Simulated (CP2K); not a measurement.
# CH7BGeO (SMILES B[O][GeH2][CH3]) at IPEA1-xTB

What is the energy change on altering one bond length of CH7BGeO at IPEA1-xTB? 

The results are computed with CP2K 2026.2.

4 further runs of the same task are left out: 2 that didn't finish, 2 set aside as unsound or not needed.

## (1) The molecule

The species is CH7BGeO (11 atoms), meant as a singlet with charge 0. As SMILES, `B[O][GeH2][CH3]`. Geometry: a rough force-field guess. This is one conformer, not always the lowest.

Bond lengths: B1–O2 1.427 Å, O2–Ge3 1.770 Å, Ge3–C4 1.928 Å, B1–H5 1.232 Å, B1–H6 1.200 Å, Ge3–H7 1.604 Å, Ge3–H8 1.547 Å, C4–H9 1.041 Å, C4–H10 1.090 Å, C4–H11 1.184 Å. Some angles: B1–O2–Ge3 103.2°, O2–Ge3–C4 113.4°, O2–B1–H5 119.8°, O2–B1–H6 123.2°, O2–Ge3–H7 111.2°, O2–Ge3–H8 110.7°, C4–Ge3–H7 107.1°, C4–Ge3–H8 109.4°, Ge3–C4–H9 111.0°, Ge3–C4–H10 108.8°.

## (2) Energy and gradient at IPEA1-xTB

The input, molecule.xyz:

```xyz
11

B     -0.797300     1.710400     0.536700
O     -1.052400     0.453600     1.162500
Ge     0.354300    -0.518800     0.705300
C      0.304100    -1.123000    -1.124600
H     -1.264100     1.945500    -0.579400
H     -0.295700     2.638500     1.107800
H      1.716400     0.308100     0.891800
H      0.502900    -1.738900     1.644600
H      1.107800    -1.751400    -1.332000
H      0.201500    -0.257200    -1.778600
H     -0.712200    -1.723700    -1.213700
```

The input, mol.inp:

```
&GLOBAL
    PROJECT mol
    RUN_TYPE ENERGY_FORCE
    PRINT_LEVEL MEDIUM
&END GLOBAL

&FORCE_EVAL
    METHOD QUICKSTEP
    &DFT
        CHARGE 0
        MULTIPLICITY 1
        &QS
            METHOD XTB
            EPS_DEFAULT 1.0E-10
            &XTB
                GFN_TYPE TBLITE
                &TBLITE
                    METHOD IPEA1
                &END TBLITE
                CHECK_ATOMIC_CHARGES F
            &END XTB
        &END QS
        &POISSON
            PERIODIC NONE
            POISSON_SOLVER ANALYTIC
        &END POISSON
        &SCF
            SCF_GUESS ATOMIC
            EPS_SCF 1.0E-06
            MAX_SCF 150
            ADDED_MOS 4
            &DIAGONALIZATION
                ALGORITHM STANDARD
            &END DIAGONALIZATION
            &MIXING
                METHOD DIRECT_P_MIXING
                ALPHA 0.4
            &END MIXING
            &SMEAR ON
                METHOD FERMI_DIRAC
                ELECTRONIC_TEMPERATURE [K] 300
            &END SMEAR
        &END SCF
        &PRINT
            &MOMENTS
                PERIODIC F
                REFERENCE COM
                MAX_MOMENT 1
            &END MOMENTS
            &MO ON
                ENERGIES T
                OCCUPATION_NUMBERS T
                NDIGITS 6
                &EACH
                    QS_SCF 0
                &END EACH
                ADD_LAST NUMERIC
            &END MO
            &HIRSHFELD OFF
            &END HIRSHFELD
        &END PRINT
    &END DFT
    &SUBSYS
        &CELL
            ABC [angstrom] 13 14.4 13.4
            PERIODIC NONE
        &END CELL
        &TOPOLOGY
            COORD_FILE_NAME molecule.xyz
            COORD_FILE_FORMAT XYZ
            &CENTER_COORDINATES
            &END CENTER_COORDINATES
        &END TOPOLOGY
    &END SUBSYS
    &PRINT
        &FORCES ON
        &END FORCES
    &END PRINT
&END FORCE_EVAL
```

Command:

```
OMP_NUM_THREADS=1 cp2k.psmp -i mol.inp > mol.out 2>&1
```

The program printed:

```text
CP2K| version string:                                       CP2K version 2026.2
 CP2K| Input file name                                                   mol.inp

 GLOBAL| Basis set file name                                           BASIS_SET
 GLOBAL| Potential file name                                           POTENTIAL
 GLOBAL| Coordinate file name                                       molecule.xyz
 GLOBAL| Method name                                                        CP2K
 GLOBAL| Project name                                                        mol
 GLOBAL| Run type                                                   ENERGY_FORCE
 GLOBAL| FFT library                                                       FFTW3
 GLOBAL| Diagonalization library                                       ScaLAPACK
 GLOBAL| Global print level                                               MEDIUM
 GLOBAL| Total number of message passing processes                             1
 GLOBAL| Number of threads for this process                                    1
 GLOBAL| CPU model name           Intel(R) Xeon(R) Platinum 8259CL CPU @ 2.50GHz

 CELL| Volume [angstrom^3]:                                          2508.480000
 CELL| Vector a [angstrom]:      13.000     0.000     0.000   |a| =    13.000000
 CELL| Vector b [angstrom]:       0.000    14.400     0.000   |b| =    14.400000
 CELL| Vector c [angstrom]:       0.000     0.000    13.400   |c| =    13.400000
 CELL| Angle (b,c), alpha [degree]:                                    90.000000
 CELL| Angle (a,c), beta  [degree]:                                    90.000000
 CELL| Angle (a,b), gamma [degree]:                                    90.000000
 CELL| Numerically orthorhombic:                                             YES
 CELL| Periodicity                                                          NONE

 GENERATE|  Preliminary Number of Bonds generated:                             0
 GENERATE|  Achieved consistency in connectivity generation.

                  #####   #####        #     #   #     #       #
                 #     # #     #      #    ##### #     #   # #####  ####
                 #     # #           #       #   ###   #       #   #    #
                 #     #  #####     #        #   #  #  #   #   #   ######
                 #   # #       #   #         #   #   # #   #   #   #
                 #    #  #     #  #          #   #  #  # # #   #    #   #
                  #### #  #####  #           #   ###   ##  #   #     ###

                                   IPEA1-xTB
                                 Version 0.0

 xTB| Parameter file                                             xTB1_parameters
 xTB| Basis expansion STO-NG                                                   6
 xTB| Basis expansion STO-NG for Hydrogen                                      4
 xTB| Repulsive pair potential accuracy                               0.1000E-09
 xTB| Repulsive enhancement factor                                      0.000000
 xTB| Halogen interaction potential                                            T
 xTB| Halogen interaction potential cutoff radius                         20.000
 xTB| Nonbonded interactions                                                   F
 xTB| vdW potential type:                                              DFTD3(BJ)
 xTB| D3 Dispersion: Parameter                                         dftd3.dat
 xTB| Huckel constants ks kp kd                        1.850     2.250     2.000
 xTB| Huckel constants ksp k2sh                                  2.080     2.850
 xTB| Mataga-Nishimoto exponent                                            2.000
 xTB| Repulsion potential exponent                                         1.500
 xTB| Coordination number scaling kcn(s) kcn(p) kc     0.006    -0.003    -0.005
 xTB| Electronegativity scaling                                           -0.007
 xTB| Halogen potential scaling kxr kx2                          1.300     0.440
 xTB| SCC mixer:                                                       AUTO
 xTB| tblite accuracy:                                                 1.000E+00
 xTB| tblite SCC mixer damping:                                            0.400
 xTB| tblite SCC mixer iterations:                                           250
 xTB| tblite SCC mixer memory:                                               250
 xTB| tblite SCC mixer solver:                                         GVD
 xTB| tblite SCC mixer omega0:                                         1.000E-02
 xTB| tblite SCC mixer min weight:                                     1.000E+00
 xTB| tblite SCC mixer max weight:                                     1.000E+05
 xTB| tblite SCC mixer weight factor:                                  1.000E-02

 ATOMIC KIND INFORMATION

  1. Atomic kind: B                                     Number of atoms:       1

     Orbital Basis Set                                                 B _STO-9G

       Number of orbital shell sets:                                           3
       Number of orbital shells:                                               3
       Number of primitive Cartesian functions:                               21
       Number of Cartesian basis functions:                                    5
       Number of spherical basis functions:                                    5
       Norm type:                                                              3

     AE Potential information for                                          Boron
       Gaussian exponent of the core charge distribution:               2.974420
       Electronic configuration (s p d ...):                       2   1   0   0

[... 117 lines left out ...]
 POISSON| Solver                                                        ANALYTIC
 POISSON| Periodicity                                                       NONE

 Extrapolation method: initial_guess

 Number of electrons:                                                         24
 Number of occupied orbitals:                                                 12
 Number of molecular orbitals:                                                38

 Number of orbital functions:                                                 38
 Number of independent orbital functions:                                     38

 SCF WAVEFUNCTION OPTIMIZATION

  Step     Update method      Time    Convergence         Total energy    Change
  ------------------------------------------------------------------------------
     1 TBLite/Diag 0.40E+00    0.0     1.53837297       -13.3868302085 -1.34E+01
     2 TBLite/Diag 0.40E+00    0.0     1.68662131       -12.1076823917  1.28E+00
     3 TBLite/Diag 0.40E+00    0.0     0.69622822       -14.4431842051 -2.34E+00
     4 TBLite/Diag 0.40E+00    0.0     0.10358709       -14.7690614580 -3.26E-01
     5 TBLite/Diag 0.40E+00    0.0     0.03796963       -14.8318728914 -6.28E-02
     6 TBLite/Diag 0.40E+00    0.0     0.01320341       -14.8506899417 -1.88E-02
     7 TBLite/Diag 0.40E+00    0.0     0.08146473       -14.9222471693 -7.16E-02
     8 TBLite/Diag 0.40E+00    0.0     0.02666473       -14.9320972508 -9.85E-03
     9 TBLite/Diag 0.40E+00    0.0     0.02597075       -14.9354143785 -3.32E-03
    10 TBLite/Diag 0.40E+00    0.0     0.00756039       -14.9354023490  1.20E-05
    11 TBLite/Diag 0.40E+00    0.0     0.00421840       -14.9354611101 -5.88E-05
    12 TBLite/Diag 0.40E+00    0.0     0.00036498       -14.9354611252 -1.51E-08
    13 TBLite/Diag 0.40E+00    0.0     0.00019397       -14.9354612278 -1.03E-07
    14 TBLite/Diag 0.40E+00    0.0     0.00001223       -14.9354612294 -1.57E-09
    15 TBLite/Diag 0.40E+00    0.0     0.00000705       -14.9354612299 -5.22E-10
    16 TBLite/Diag 0.40E+00    0.0     0.00000640       -14.9354612300 -1.22E-10
    17 TBLite/Diag 0.40E+00    0.0     0.00000060       -14.9354612300 -2.36E-12

  *** SCF run converged in    17 steps ***

  Core Hamiltonian energy:                                    -15.11419848869260
  Repulsive potential energy:                                   0.15754341744206
  Electrostatic energy:                                         0.02432653335310
  Self-consistent dispersion energy:                            0.00000000000000
  Non-self consistent dispersion energy:                       -0.00313269214162
  Correction for halogen bonding:                               0.00000000000000
  Electronic entropic energy:                                  -0.00000000000000
  Fermi energy:                                                -0.33305276963870

  Total energy:                                               -14.93546123003907
  Total energy (extrapolated to T->0):                        -14.93546123003907

 MULLIKEN POPULATION ANALYSIS

  # Atom   Element   Kind        Atomic population                    Net charge
       1     B          1                 2.927584                      0.072416
       2     O          2                 6.211593                     -0.211593
       3     Ge         3                 4.128964                     -0.128964
[... 7 lines of this table left out ...]
      11     H          5                 0.917076                      0.082924
 # Total charge                          24.000000                     -0.000000

 TB_DIPOLE| Dipole type                                             non-periodic
 TB_DIPOLE| Ref. Point [Bohr]      11.93873950      12.35313338      13.75814329
 TB_DIPOLE| Moment [a.u.]           0.43579332      -0.52106984      -0.99846017
 TB_DIPOLE| Moment [Debye]          1.10767603      -1.32442731      -2.53783238
 TB_DIPOLE| Derivative [a.u.]       0.00000000       0.00000000       0.00000000

 MO| EIGENVALUES AND OCCUPATION NUMBERS
 MO|
 MO|  Index      Eigenvalue [a.u.]        Eigenvalue [eV]             Occupation
 MO|      1              -1.017093             -27.676499               2.000000
 MO|      2              -0.793110             -21.581633               2.000000
 MO|      3              -0.702562             -19.117674               2.000000
[... 34 lines of this table left out ...]
 MO|     38              17.325320             471.445922               0.000000
 MO| Sum:                                                              24.000000
 MO| E(Fermi):           -0.333053 a.u.         -9.062827 eV
 MO| Band gap:            0.167591 a.u.          4.560386 eV

 ENERGY| Total FORCE_EVAL ( QS ) energy [hartree]            -14.935461230039065

 FORCES| Atomic forces [hartree/bohr]
 FORCES|   Atom     x               y               z               |f|
 FORCES|      1 -2.74979728E-02 -3.01247508E-02  6.14882198E-03   4.12486015E-02
 FORCES|      2 -1.69978776E-04  5.56867337E-02 -1.80164216E-02   5.85289044E-02
 FORCES|      3  6.24977175E-02 -1.21917046E-02  1.87682035E-02   6.63840931E-02
[... 8 lines of this table left out ...]
 FORCES| Sum    -4.09394740E-16  2.42861287E-17  1.00613962E-16
 FORCES| Total atomic force                                       4.22276022E-16

 MEMORY| Estimated peak process memory [MiB]                                 193

 -------------------------------------------------------------------------------
 ----                             MULTIGRID INFO                            ----
 -------------------------------------------------------------------------------
 total grid count     :          8190              cutoff [a.u.]            1.00

 -------------------------------------------------------------------------------
 -                                                                             -
 -                                T I M I N G                                  -
 -                                                                             -
 -------------------------------------------------------------------------------
 SUBROUTINE                       CALLS  ASD         SELF TIME        TOTAL TIME
                                MAXIMUM       AVERAGE  MAXIMUM  AVERAGE  MAXIMUM
 CP2K                                 1  1.0    0.009    0.009    0.166    0.166
 qs_forces                            1  2.0    0.000    0.000    0.134    0.134
 qs_energies                          1  3.0    0.000    0.000    0.118    0.118
 scf_env_do_scf                       1  4.0    0.000    0.000    0.104    0.104
 scf_env_do_scf_inner_loop           17  5.0    0.005    0.005    0.103    0.103
 qs_scf_new_mos                      17  6.0    0.001    0.001    0.089    0.089
 cp_dbcsr_plus_fm_fm_t               19  7.9    0.001    0.001    0.046    0.046
 calculate_dm_sparse                 18  7.0    0.000    0.000    0.044    0.044
 dbcsr_multiply_generic              19  8.9    0.002    0.002    0.032    0.032
 copy_dbcsr_to_fm                    35  7.4    0.001    0.001    0.022    0.022
 dbcsr_complete_redistribute         73  9.2    0.009    0.009    0.021    0.021
 eigensolver                         18  7.0    0.001    0.001    0.018    0.018
 qs_init_subsys                       1  2.0    0.004    0.004    0.017    0.017
 qs_diis_b_step                      16  7.0    0.001    0.001    0.016    0.016
 make_m2s                            38  9.9    0.001    0.001    0.016    0.016
 -------------------------------------------------------------------------------

 -------------------------------------------------------------------------------
```

Wall time 1.6 s (1 thread of Intel Xeon Platinum 8259CL at 2.50GHz (Skylake/Cascade Lake), shared host); peak memory 0.19 GiB.

[end of part 1 of 2]
